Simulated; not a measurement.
# Ti3Cl2: a trial structure relaxed, part 2 of 2

Aim: relax Ti3Cl2 from this start, anti-A-type sesquioxide type (P-3m1, No. 164), and see where it ends.

DFT PBE, scalar-relativistic, plane waves, PAW. The steps go on from the part before.

## (4) The relaxation

Contents of input.yaml:

```yaml
crystal:
  lattice:
    - [3.9485143379, 0.0, 0.0]
    - [-1.974257169, 3.4195137238, 0.0]
    - [0.0, 0.0, 6.4373275003]
  atoms:
    - { symbol: Ti, position: [0.0, 0.0, 0.0] }
    - { symbol: Ti, position: [0.3333333333, 0.6666666667, 0.6618665725] }
    - { symbol: Ti, position: [0.6666666667, 0.3333333333, 0.3381334275] }
    - { symbol: Cl, position: [0.3333333333, 0.6666666667, 0.2803387088] }
    - { symbol: Cl, position: [0.6666666667, 0.3333333333, 0.7196612912] }
basis:
  ecutwfc: 420
kpoints:
  mp_grid: { grid: [12, 12, 6] }
hamiltonian:
  xc: pbe
scf:
  occupations: { method: gaussian, width: 0.1 }
output:
  forces: true
  stress: true
  eigenvalues: true
relax:
  adjacent_minimum: "off"
  f_tol: 0.01
  max_steps: 80
  cell: { stress_tol: 0.05 }
```

Started as:

```sh
dft run input.yaml --threads 1 --pin off --max-ram 2560MiB --backend cpu --events-out ev --progress --plain --runs-dir out
```

Standard output:

```text
Warning: RAYON_NUM_THREADS=1 ignored (pool sized by the plan → 1); use --threads N
Engine: dft, x86_64-unknown-linux-gnu
Pseudopotentials: kind: paw
Pseudopotential: Ti, paw, valence charge 12, recommended cutoff 420 eV (normal), Ti.paw
Pseudopotential: Cl, paw, valence charge 7, recommended cutoff 420 eV (normal), Cl.paw
Functional definition: PBE
  parameter kappa = 0.804
  parameter beta = 0.06672455060314922
  exchange = pbe_x(kappa = kappa, mu = beta*pi^2/3)
  correlation = pbe_c(beta = beta)
Crystal: 5 atoms, lattice volume = 86.917 Å³
Basis set: ecut = 420 eV, 1737 PW (Γ), exchange–correlation on 54×54×90 points (8 copies of the dense FFT grid, shifted against one another)
Bands: 30, of which v1, the nominal top of the filled ones, is band 25 counted from 1 (24 counted from 0)
Symmetry: 12 space group operations
Space group: P-3m1 (ITA 164), of the structure as read, at distance tolerance 4.4e-5 Å
k-points: 100 of 864
Non-local potential: Ti, projectors of the file, l = 0: 3, l = 1: 2, l = 2: 3, l = 3: 1
Non-local potential: Cl, projectors of the file, l = 0: 2, l = 1: 2, l = 2: 2
PAW form: soft (Blöchl's): semilocal exchange-correlation on the pseudo side does not see the compensation charge
PAW one-centre angular grid: Ti, 590 points (default); XC on 64 Gauss nodes
PAW one-centre angular grid: Cl, 110 points (default); XC on 64 Gauss nodes
Initial density: superposition of atomic densities (neutral atoms: chi_scale 0, normalization atom), corrected by the library's trained network
Initial wavefunctions: pseudopotential atomic-orbital guess
Functional: x = pbe(κ = 0.804, μ = 0.2195149727645171), c = pbe(β = 0.06672455060314922)
SCF iter   1: F=—  HF=-9658.091637 eV  |F-HF|=—  |Δ(HF+E_count)|=         —  Δρ=1.28e-2  dr2=1.34e-1  ethr=1.77e-3  ⟨swp⟩=4.4  Hψ=12048  notcnv=0
preconditioner: auto → Kerker (q_TF=auto, 2.488 Å⁻¹)  [metal: Δε(μ)=0.007 eV  Ē_g=7.651 eV  σ=0.100 eV  W_gap=0.04  n_scr=22 (ndim 8)  ℏωp=20.3 eV  f_vac=0.000  D(μ)=4.74/eV (n_scr^D=36)]
SCF iter   2: F=—  HF=-9658.086028 eV  |F-HF|=—  |Δ(HF+E_count)|=   5.61e-3  Δρ=6.56e-3  dr2=2.61e-2  ethr=2.67e-4  ⟨swp⟩=2.0  Hψ=4180  notcnv=0  defer=6
SCF iter   3: F=—  HF=-9658.087996 eV  |F-HF|=—  |Δ(HF+E_count)|=   1.97e-3  Δρ=1.40e-3  dr2=8.93e-4  ethr=5.23e-5  ⟨swp⟩=2.0  Hψ=3298  notcnv=0  defer=6
SCF iter   4: F=—  HF=-9658.088268 eV  |F-HF|=—  |Δ(HF+E_count)|=   2.72e-4  Δρ=3.36e-4  dr2=1.39e-4  ethr=1.79e-6  ⟨swp⟩=2.0  Hψ=3500  notcnv=0  defer=6
SCF iter   5: F=—  HF=-9658.088271 eV  |F-HF|=—  |Δ(HF+E_count)|=   3.42e-6  Δρ=1.20e-4  dr2=1.64e-5  ethr=2.78e-7  ⟨swp⟩=2.4  Hψ=4330  notcnv=0  defer=6
SCF iter   6: F=—  HF=-9658.088211 eV  |F-HF|=—  |Δ(HF+E_count)|=   6.01e-5  Δρ=4.42e-5  dr2=2.19e-6  ethr=3.28e-8  ⟨swp⟩=2.3  Hψ=4355  notcnv=0  defer=12
SCF iter   7: F=—  HF=-9658.088211 eV  |F-HF|=—  |Δ(HF+E_count)|=   2.06e-7  Δρ=1.37e-5  dr2=2.10e-7  ethr=4.37e-9  ⟨swp⟩=2.3  Hψ=4657  notcnv=0  defer=12
SCF iter   8: F=-9658.088211 eV  HF=-9658.088211 eV  |F-HF|=1.36e-8  |Δ(HF+E_count)|=   3.10e-9  Δρ=4.03e-6  dr2=2.67e-8  ethr=2.00e-10  ⟨swp⟩=5.5  Hψ=10403  notcnv=0
SCF 1 converged in 8 iterations: F = -9658.088211 eV  dr2 = 2.67e-8
relax step   1: F+E_penalty+E_count = -9658.08821079 eV  Δ(F+E_penalty+E_count) = +0.000e0 eV  max|allowed force component| = 3.855e-2 eV/Å  Δτ_max = 0.0000 Å  P = +0.214 GPa  Ω = 86.917 Å³  (8 SCF iters, dr2 threshold 1.00e-7 eV, accepted)
Crystal: 5 atoms, lattice volume = 87.255 Å³
Initial density: handed on by an earlier stage of this run
Initial wavefunctions: those handed on with the density
iter 1 solved again at ethr=3.22e-5 eV; its pass at ethr=3.10e-3 eV (dr2=1.61e-2 eV) is discarded
SCF iter   1: F=—  HF=-9658.089905 eV  |F-HF|=—  |Δ(HF+E_count)|=         —  Δρ=2.29e-3  dr2=1.56e-2  ethr=3.22e-5  ⟨swp⟩=1.0  Hψ=13463  notcnv=0
preconditioner: auto → Kerker (q_TF=auto, 2.486 Å⁻¹)  [metal: Δε(μ)=0.002 eV  Ē_g=7.603 eV  σ=0.100 eV  W_gap=0.01  n_scr=22 (ndim 8)  ℏωp=20.3 eV  f_vac=0.000  D(μ)=4.76/eV (n_scr^D=36)]
SCF iter   2: F=—  HF=-9658.089218 eV  |F-HF|=—  |Δ(HF+E_count)|=   6.87e-4  Δρ=9.20e-4  dr2=3.24e-3  ethr=3.12e-5  ⟨swp⟩=1.1  Hψ=3006  notcnv=0
SCF iter   3: F=—  HF=-9658.088940 eV  |F-HF|=—  |Δ(HF+E_count)|=   2.78e-4  Δρ=1.91e-4  dr2=1.15e-4  ethr=6.48e-6  ⟨swp⟩=1.8  Hψ=3186  notcnv=0
SCF iter   4: F=—  HF=-9658.088858 eV  |F-HF|=—  |Δ(HF+E_count)|=   8.23e-5  Δρ=4.00e-5  dr2=2.08e-6  ethr=2.29e-7  ⟨swp⟩=2.0  Hψ=4033  notcnv=0
iter 5 did not close the SCF: its close was put off for the readings that it lacked (scf_convergence_deferred on its scf_iter line)
SCF iter   5: F=-9658.088857 eV  HF=-9658.088858 eV  |F-HF|=1.61e-7  |Δ(HF+E_count)|=   3.55e-8  Δρ=1.49e-5  dr2=3.62e-7  ethr=4.17e-9  ⟨swp⟩=2.5  Hψ=4904  notcnv=0
SCF iter   6: F=-9658.088858 eV  HF=-9658.088858 eV  |F-HF|=1.41e-8  |Δ(HF+E_count)|=   2.17e-8  Δρ=5.24e-6  dr2=3.49e-8  ethr=7.25e-10  ⟨swp⟩=3.4  Hψ=10725  notcnv=0
SCF 2 converged in 6 iterations: F = -9658.088858 eV  dr2 = 3.49e-8
relax step   2: F+E_penalty+E_count = -9658.08885752 eV  Δ(F+E_penalty+E_count) = -6.467e-4 eV  max|allowed force component| = 2.779e-2 eV/Å  Δτ_max = 0.0083 Å  P = -0.009 GPa  Ω = 87.255 Å³  energy of the carried Pulay correction = -3.055e-5 eV  (6 SCF iters, dr2 threshold 5.00e-7 eV, accepted)
Crystal: 5 atoms, lattice volume = 87.168 Å³
iter 1 solved again at ethr=4.29e-7 eV; its pass at ethr=3.10e-3 eV (dr2=2.15e-4 eV) is discarded
SCF iter   1: F=—  HF=-9658.089101 eV  |F-HF|=—  |Δ(HF+E_count)|=         —  Δρ=3.13e-4  dr2=2.04e-4  ethr=4.29e-7  ⟨swp⟩=2.0  Hψ=15526  notcnv=0
preconditioner: auto → Kerker (q_TF=auto, 2.487 Å⁻¹)  [metal: Δε(μ)=0.001 eV  Ē_g=7.593 eV  σ=0.100 eV  W_gap=0.00  n_scr=22 (ndim 8)  ℏωp=20.3 eV  f_vac=0.000  D(μ)=4.73/eV (n_scr^D=36)]
SCF iter   2: F=—  HF=-9658.089088 eV  |F-HF|=—  |Δ(HF+E_count)|=   1.29e-5  Δρ=1.35e-4  dr2=3.58e-5  ethr=4.07e-7  ⟨swp⟩=1.7  Hψ=3114  notcnv=0
SCF iter   3: F=—  HF=-9658.089011 eV  |F-HF|=—  |Δ(HF+E_count)|=   7.72e-5  Δρ=5.82e-5  dr2=9.23e-6  ethr=7.15e-8  ⟨swp⟩=2.1  Hψ=3961  notcnv=0
SCF iter   4: F=—  HF=-9658.089009 eV  |F-HF|=—  |Δ(HF+E_count)|=   1.70e-6  Δρ=2.30e-5  dr2=5.69e-7  ethr=1.85e-8  ⟨swp⟩=2.0  Hψ=4102  notcnv=0
iter 5 did not close the SCF: its close was put off for the readings that it lacked (scf_convergence_deferred on its scf_iter line)
SCF iter   5: F=-9658.089009 eV  HF=-9658.089009 eV  |F-HF|=7.94e-9  |Δ(HF+E_count)|=   9.40e-8  Δρ=6.23e-6  dr2=2.90e-8  ethr=1.14e-9  ⟨swp⟩=3.0  Hψ=5625  notcnv=0
SCF iter   6: F=-9658.089009 eV  HF=-9658.089009 eV  |F-HF|=4.69e-9  |Δ(HF+E_count)|=  1.89e-10  Δρ=1.89e-6  dr2=6.81e-9  ethr=5.80e-11  ⟨swp⟩=2.4  Hψ=11186  notcnv=0
SCF 3 converged in 6 iterations: F = -9658.089009 eV  dr2 = 6.81e-9
relax step   3: F+E_penalty+E_count = -9658.08900913 eV  Δ(F+E_penalty+E_count) = -1.516e-4 eV  max|allowed force component| = 1.799e-2 eV/Å  Δτ_max = 0.0027 Å  P = +0.005 GPa  Ω = 87.168 Å³  energy of the carried Pulay correction = -2.268e-5 eV  (6 SCF iters, dr2 threshold 4.83e-8 eV, accepted)
Crystal: 5 atoms, lattice volume = 87.099 Å³
iter 1 solved again at ethr=4.03e-6 eV; its pass at ethr=3.10e-3 eV (dr2=2.01e-3 eV) is discarded
SCF iter   1: F=—  HF=-9658.089290 eV  |F-HF|=—  |Δ(HF+E_count)|=         —  Δρ=7.70e-4  dr2=1.99e-3  ethr=4.03e-6  ⟨swp⟩=1.0  Hψ=13031  notcnv=0
preconditioner: auto → Kerker (q_TF=auto, 2.487 Å⁻¹)  [metal: Δε(μ)=0.002 eV  Ē_g=7.591 eV  σ=0.100 eV  W_gap=0.01  n_scr=22 (ndim 8)  ℏωp=20.3 eV  f_vac=0.000  D(μ)=4.72/eV (n_scr^D=36)]
SCF iter   2: F=—  HF=-9658.089197 eV  |F-HF|=—  |Δ(HF+E_count)|=   9.37e-5  Δρ=2.78e-4  dr2=3.90e-4  ethr=3.98e-6  ⟨swp⟩=1.0  Hψ=3004  notcnv=0
SCF iter   3: F=—  HF=-9658.089159 eV  |F-HF|=—  |Δ(HF+E_count)|=   3.79e-5  Δρ=7.23e-5  dr2=2.47e-5  ethr=7.80e-7  ⟨swp⟩=1.6  Hψ=3120  notcnv=0
SCF iter   4: F=—  HF=-9658.089085 eV  |F-HF|=—  |Δ(HF+E_count)|=   7.37e-5  Δρ=2.98e-5  dr2=1.49e-6  ethr=4.93e-8  ⟨swp⟩=2.0  Hψ=3894  notcnv=0
SCF iter   5: F=—  HF=-9658.089088 eV  |F-HF|=—  |Δ(HF+E_count)|=   2.62e-6  Δρ=1.04e-5  dr2=1.44e-7  ethr=2.97e-9  ⟨swp⟩=2.2  Hψ=4323  notcnv=0
SCF iter   6: F=-9658.089088 eV  HF=-9658.089088 eV  |F-HF|=2.61e-9  |Δ(HF+E_count)|=   8.23e-9  Δρ=3.18e-6  dr2=1.20e-8  ethr=4.05e-11  ⟨swp⟩=5.9  Hψ=11282  notcnv=0
SCF 4 converged in 6 iterations: F = -9658.089088 eV  dr2 = 1.20e-8
relax step   4: F+E_penalty+E_count = -9658.08908783 eV  Δ(F+E_penalty+E_count) = -7.870e-5 eV  max|allowed force component| = 2.541e-3 eV/Å  Δτ_max = 0.0036 Å  P = -0.006 GPa  Ω = 87.099 Å³  energy of the carried Pulay correction = -1.646e-5 eV  (6 SCF iters, dr2 threshold 2.02e-8 eV, accepted)
Initial wavefunctions: pseudopotential atomic-orbital guess (no wavefunctions were taken with the density)
iter 1 solved again at ethr=5.22e-7 eV; its pass at ethr=3.10e-3 eV (dr2=2.61e-4 eV) is discarded
SCF iter   1: F=—  HF=-9658.089160 eV  |F-HF|=—  |Δ(HF+E_count)|=         —  Δρ=3.46e-5  dr2=3.72e-8  ethr=5.22e-7  ⟨swp⟩=3.1  Hψ=19514  notcnv=0
eigensolver tolerance schedule: the retry pair's looser diagonalisation over-reported the residual by 7026.53 of it (diagonalisation noise at an unbounded share of the residual, at the tolerance the schedule requests for it); recorded, not acted on — ethr = c·dr2/N_el stays at c = 1.0e-1
preconditioner: auto → Kerker (q_TF=auto, 2.487 Å⁻¹)  [metal: Δε(μ)=0.006 eV  Ē_g=7.590 eV  σ=0.100 eV  W_gap=0.03  n_scr=22 (ndim 8)  ℏωp=20.3 eV  f_vac=0.000  D(μ)=4.72/eV (n_scr^D=36)]
SCF iter   2: F=—  HF=-9658.089099 eV  |F-HF|=—  |Δ(HF+E_count)|=   6.11e-5  Δρ=1.76e-5  dr2=1.44e-8  ethr=7.43e-11  ⟨swp⟩=3.0  Hψ=5900  notcnv=0
SCF iter   3: F=—  HF=-9658.089100 eV  |F-HF|=—  |Δ(HF+E_count)|=   1.20e-6  Δρ=5.58e-6  dr2=3.38e-9  ethr=2.89e-11  ⟨swp⟩=1.0  Hψ=3000  notcnv=0
SCF iter   4: F=—  HF=-9658.089100 eV  |F-HF|=—  |Δ(HF+E_count)|=   1.29e-7  Δρ=6.42e-7  dr2=5.89e-10  ethr=6.76e-12  ⟨swp⟩=1.2  Hψ=3103  notcnv=0
SCF iter   5: F=—  HF=-9658.089100 eV  |F-HF|=—  |Δ(HF+E_count)|=  3.89e-10  Δρ=2.24e-7  dr2=7.17e-11  ethr=1.18e-12  ⟨swp⟩=2.0  Hψ=3175  notcnv=0
SCF iter   6: F=-9658.089100 eV  HF=-9658.089100 eV  |F-HF|=7.28e-12  |Δ(HF+E_count)|=  6.55e-11  Δρ=9.72e-8  dr2=9.54e-12  ethr=1.00e-12  ⟨swp⟩=4.0  Hψ=9592  notcnv=0
SCF 5 converged in 6 iterations: F = -9658.089100 eV  dr2 = 9.54e-12
relax step   5: F+E_penalty+E_count = -9658.08910010 eV  Δ(F+E_penalty+E_count) = -1.227e-5 eV  max|allowed force component| = 2.503e-3 eV/Å  Δτ_max = 0.0000 Å  P = -0.006 GPa  Ω = 87.099 Å³  stress off target by 1.96e-2 GPa  SCF on the basis re-selected at this cell (its energy is not comparable with the rows above)  (6 SCF iters)
basis re-selected at this cell: Δ(F+E_penalty+E_count) = -1.227e-5 eV, ΔP = -0.000 GPa vs the last step (what re-selecting the basis moved, of the pressure what is left beyond the Pulay correction that the steps carried, after the strain that the cell walked since its last selection, with what the two solves' SCF thresholds leave and, on support functions, any second-order correction that the steps lacked; it is no measure of the basis error at this ecutwfc). This SCF's stress stands 1.96e-2 GPa from its target on what of the cell is left free (relax.cell.stress_tol is 5.00e-2 GPa) and its largest allowed force component is 2.50e-3 eV/Å (relax.f_tol is 1.00e-2 eV/Å): within both
SCF converged after 6 iterations
Free energy (F): -9658.089100 eV
Harris-Foulkes:  -9658.089100 eV  (|F-HF|=7.28e-12)
Internal energy: -9658.065524 eV  (E = F + TS)
E sigma→0 (E₀):  -9658.077312 eV
Entropy (-TS):   -0.023576 eV (-4.715 meV/atom)
Fermi energy:    12.446848 eV
--- Per-component energies (eV) ---
  E_band       = -503.639279
  E_kinetic    = 1151.179752
  E_local      = -3214.623935  (includes V_loc(G=0)·N_el)
  E_nonlocal   = 88.647915
  E_hartree    = 1298.073053
  E_xc         = -507.893011
  E_vxc        = -612.107317  (∫ρ·V_xc dr)
  E_paw        = -4465.645637  (= ΣΔE_a)
  E_vpaw       = -512.882438  (= ΣTr[D̂ρ^β])
  E_aug_tail   = 0.000563  (compensation charges beyond the density's cutoff)
  E_ewald      = -4007.804224
  E_smearing   = -0.023576  (= −TS)
  E_closure    = -0.000000  (closes the sum)
  Σ components = -9658.089100   (vs F -9658.089100, Δ=0.00e0)
--- Forces (eV/Å), atoms counted from 1 ---
  atom   1  Ti     0.00000000     0.00000000     0.00000000
  atom   2  Ti     0.00000000    -0.00000000    -0.00024911
  atom   3  Ti    -0.00000000     0.00000000     0.00024911
  atom   4  Cl    -0.00000000     0.00000000    -0.00250260
  atom   5  Cl     0.00000000    -0.00000000     0.00250260
  max |Σ_I F_I| component: 8.33e-17 eV/Å
--- Stress (GPa, compression-positive) ---
       -0.019296       0.000000      -0.000000
        0.000000      -0.019296       0.000000
       -0.000000       0.000000       0.019621
  P = ⅓ Tr σ = -0.0063 GPa (-0.063 kbar)
--- Band table (eV; the first three rows and the last of 100) ---
  k-point 0: bands = ["-45.1214", "-44.5886", "-44.5534", "-21.3943", "-21.3943", "-21.3853", "-21.0275", "-21.0275", "-20.9521", "-20.9521", "-20.9029", "-20.7609", "-6.9159", "-6.5546", "4.0434", "4.7271", "4.7271", "4.8164", "4.8164", "5.4152", "10.3939", "11.1341", "11.1341", "11.4471", "12.8698", "12.8698", "13.5013", "13.5013", "13.5240", "13.5240"]
  k-point 1: bands = ["-45.1214", "-44.5887", "-44.5532", "-21.3944", "-21.3944", "-21.3855", "-21.0268", "-21.0268", "-20.9526", "-20.9526", "-20.8999", "-20.7638", "-6.8978", "-6.5718", "4.0921", "4.7137", "4.7137", "4.8281", "4.8281", "5.2696", "10.7058", "11.2234", "11.2234", "11.5270", "12.7219", "12.7219", "13.1104", "13.1104", "13.3757", "14.0222"]
  k-point 2: bands = ["-45.1213", "-44.5890", "-44.5530", "-21.3945", "-21.3945", "-21.3860", "-21.0255", "-21.0255", "-20.9538", "-20.9538", "-20.8936", "-20.7700", "-6.8540", "-6.6137", "4.2340", "4.6928", "4.6928", "4.8455", "4.8455", "4.9516", "11.4729", "11.4729", "11.4798", "11.7540", "12.3378", "12.3378", "12.8059", "12.9028", "12.9028", "13.7705"]
  k-point 99: bands = ["-45.1194", "-44.5683", "-44.5683", "-21.4183", "-21.4183", "-21.3866", "-21.0694", "-21.0694", "-21.0541", "-20.9625", "-20.7993", "-20.7993", "-6.3677", "-6.3677", "4.1617", "4.1617", "4.6642", "4.7002", "5.1094", "5.1094", "10.4654", "11.1729", "11.2729", "11.5321", "11.5321", "13.2369", "13.2369", "13.3422", "13.6116", "13.6116"]
--- Relaxed structure (4 steps of the walk, 4 accepted, 1 SCFs on fresh bases) ---
  F+E_penalty+E_count = -9658.08910010 eV   max|allowed force component| = 2.503e-3 eV/Å   (the final SCF, on the basis selected at the relaxed cell)
  cell:  # Å, volume = 87.0989 Å³
    - [3.9454470774082244, 2.8845141152510623e-11, 2.102464876714734e-19]
    - [-1.9727235387290927, 3.4168573983081685, -4.2049297534295216e-19]
    - [3.4276828729249446e-19, -5.936920888039534e-19, 6.460852398786499]
  atoms:
    - { symbol: Ti, position: [1.8688805498377515e-34, 8.213588429145879e-35, -6.73697072230659e-20] }
    - { symbol: Ti, position: [0.3333333333333332, 0.6666666666666665, 0.6608618029487077] }
    - { symbol: Ti, position: [0.6666666666666666, 0.33333333333333326, 0.3391381970512921] }
    - { symbol: Cl, position: [0.3333333333333332, 0.6666666666666665, 0.27958665360141716] }
    - { symbol: Cl, position: [0.6666666666666666, 0.33333333333333326, 0.7204133463985828] }
```

Run time: 35 s. Hardware: 1 thread of Intel Xeon 6975P-C (Granite Rapids), shared host; peak memory 0.53 GiB.

The steps of the relaxation:

```csv
step,energy from step 1 (eV/cell),largest force component (eV/Å),pressure (GPa),volume (Å³)
1,0.0000,0.0386,0.21,86.92
2,-0.0006,0.0278,-0.01,87.26
3,-0.0008,0.0180,0.00,87.17
4,-0.0009,0.0025,-0.01,87.10
5,-0.0009,0.0025,-0.01,87.10
```

Step 1 is the start. Step 5 repeats the geometry before it on a plane-wave basis chosen anew for that cell, so its energy need not be comparable with the rows above.

|  | before | after | change |
| --- | --- | --- | --- |
| a (Å) | 3.949 | 3.945 | -0.1 % |
| b (Å) | 3.949 | 3.945 | -0.1 % |
| c (Å) | 6.437 | 6.461 | +0.4 % |
| volume (Å³/atom) | 17.38 | 17.42 | +0.2 % |
| shortest distance (Å) | 2.310 | 2.310 | 0.0 % |
| space group (0.01 Å) | P-3m1 | P-3m1 | same |

Forces and stress were held to the start's 12 operations: a distortion of lower symmetry was not tested.

## (5) Results

What follows sums up all 2 parts. Changes of volume or cell count from the first structure of part 1.

Formation energies count from the elements, computed with the same settings in runs not shown here.

```
                          quantity                                                                       value
                              cell  a = 3.945 Å, b = 3.945 Å, c = 6.461 Å, α = 90.00°, β = 90.00°, γ = 120.00°
                       space group                                                             P-3m1 (No. 164)
                            volume                                                               17.42 Å³/atom
                   gap on the mesh                                                                none (metal)
formation energy from the elements                                                              -0.038 eV/atom
```

In words: The space group stayed P-3m1, and from the first guess the volume went from 18.65 to 17.42 Å³/atom. With -0.04 eV/atom it lies under the elements, which doesn't yet make it stable against other compounds of them.
